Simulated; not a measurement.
# NaLiMg6: the cost of one run

Method: DFT PBE, scalar-relativistic, plane waves, PAW.

### Step 1. The system as given

The structure is orthorhombic, space group Amm2 (No. 38). Conventional cell: a = 5.241 Å, b = 6.446 Å, c = 11.152 Å, α = 90.00°, β = 90.00°, γ = 90.00°. Na (site symmetry mm2) is surrounded by 10 Mg at 3.20 to 3.24 Å and 2 Li at 3.21 Å. Around Li (site symmetry mm2) lie 10 Mg at 3.18 to 3.26 Å and 2 Na at 3.21 Å. Mg (site symmetry m) is surrounded by 2 Li at 3.18 to 3.26 Å and 8 Mg at 3.18 to 3.26 Å and 2 Na at 3.23 Å. Around Mg (site symmetry mm2) lie 10 Mg at 3.22 to 3.23 Å and 2 Li at 3.22 Å. Mg (site symmetry m) has 2 Na at 3.20 to 3.24 Å and 8 Mg at 3.20 to 3.25 Å and 2 Li at 3.20 Å in its first shell of neighbours. Around Mg (site symmetry mm2) lie 10 Mg at 3.21 to 3.23 Å and 2 Na at 3.22 Å.

As a file:

```cif
data_structure
_symmetry_space_group_name_H-M 'P 1'
_symmetry_Int_Tables_number 1
_cell_length_a 5.2414
_cell_length_b 6.4406
_cell_length_c 6.4406
_cell_angle_alpha 60.058
_cell_angle_beta 90.000
_cell_angle_gamma 90.000
_cell_volume 188.40
loop_
_atom_site_label
_atom_site_type_symbol
_atom_site_fract_x
_atom_site_fract_y
_atom_site_fract_z
_atom_site_occupancy
Na1 Na 0.50000 0.66823 0.66823 1
Li1 Li 0.00000 0.83491 0.83491 1
Mg1 Mg 0.00000 0.32893 0.83498 1
Mg2 Mg 0.00000 0.83498 0.32893 1
Mg3 Mg 0.00000 0.33347 0.33347 1
Mg4 Mg 0.50000 0.16478 0.66842 1
Mg5 Mg 0.50000 0.66842 0.16478 1
Mg6 Mg 0.50000 0.16628 0.16628 1
```

The structure comes from the Materials Project (structure only).

### Step 2. The base run

File input.yaml:

```yaml
crystal:
  lattice:
    - [5.241439, 0.0, 0.0]
    - [0.0, 3.2230845, 5.5760575]
    - [0.0, -3.2230845, 5.5760575]
  atoms:
    - { symbol: Na, position: [0.5, 0.668228, 0.668228] }
    - { symbol: Li, position: [0.0, 0.834912, 0.834912] }
    - { symbol: Mg, position: [0.0, 0.328929, 0.834977] }
    - { symbol: Mg, position: [0.0, 0.834977, 0.328929] }
    - { symbol: Mg, position: [0.0, 0.333469, 0.333469] }
    - { symbol: Mg, position: [0.5, 0.164785, 0.668419] }
    - { symbol: Mg, position: [0.5, 0.668419, 0.164785] }
    - { symbol: Mg, position: [0.5, 0.166282, 0.166282] }
basis:
  ecutwfc: 500
  fft_grid_basis: typed
kpoints:
  mp_grid: { grid: [6, 6, 6] }
hamiltonian:
  xc: pbe
  pseudopotentials: { kind: paw }
scf:
  occupations: { method: gaussian, width: 0.05 }
output:
  forces: true
  stress: true
  eigenvalues: true
  bader: true
  write_density: true
  volumetric_format: npy
  elf: true
```

On the command line:

```bash
$ dft run input.yaml --threads 2 --pin off --max-ram 4096MiB --backend cpu --events-out ev --progress --plain --runs-dir out
```

Q: Estimate wall time and peak memory on 2 threads of Arm Neoverse N1, shared host.

About 74 s, with a peak of 0.67 GiB.
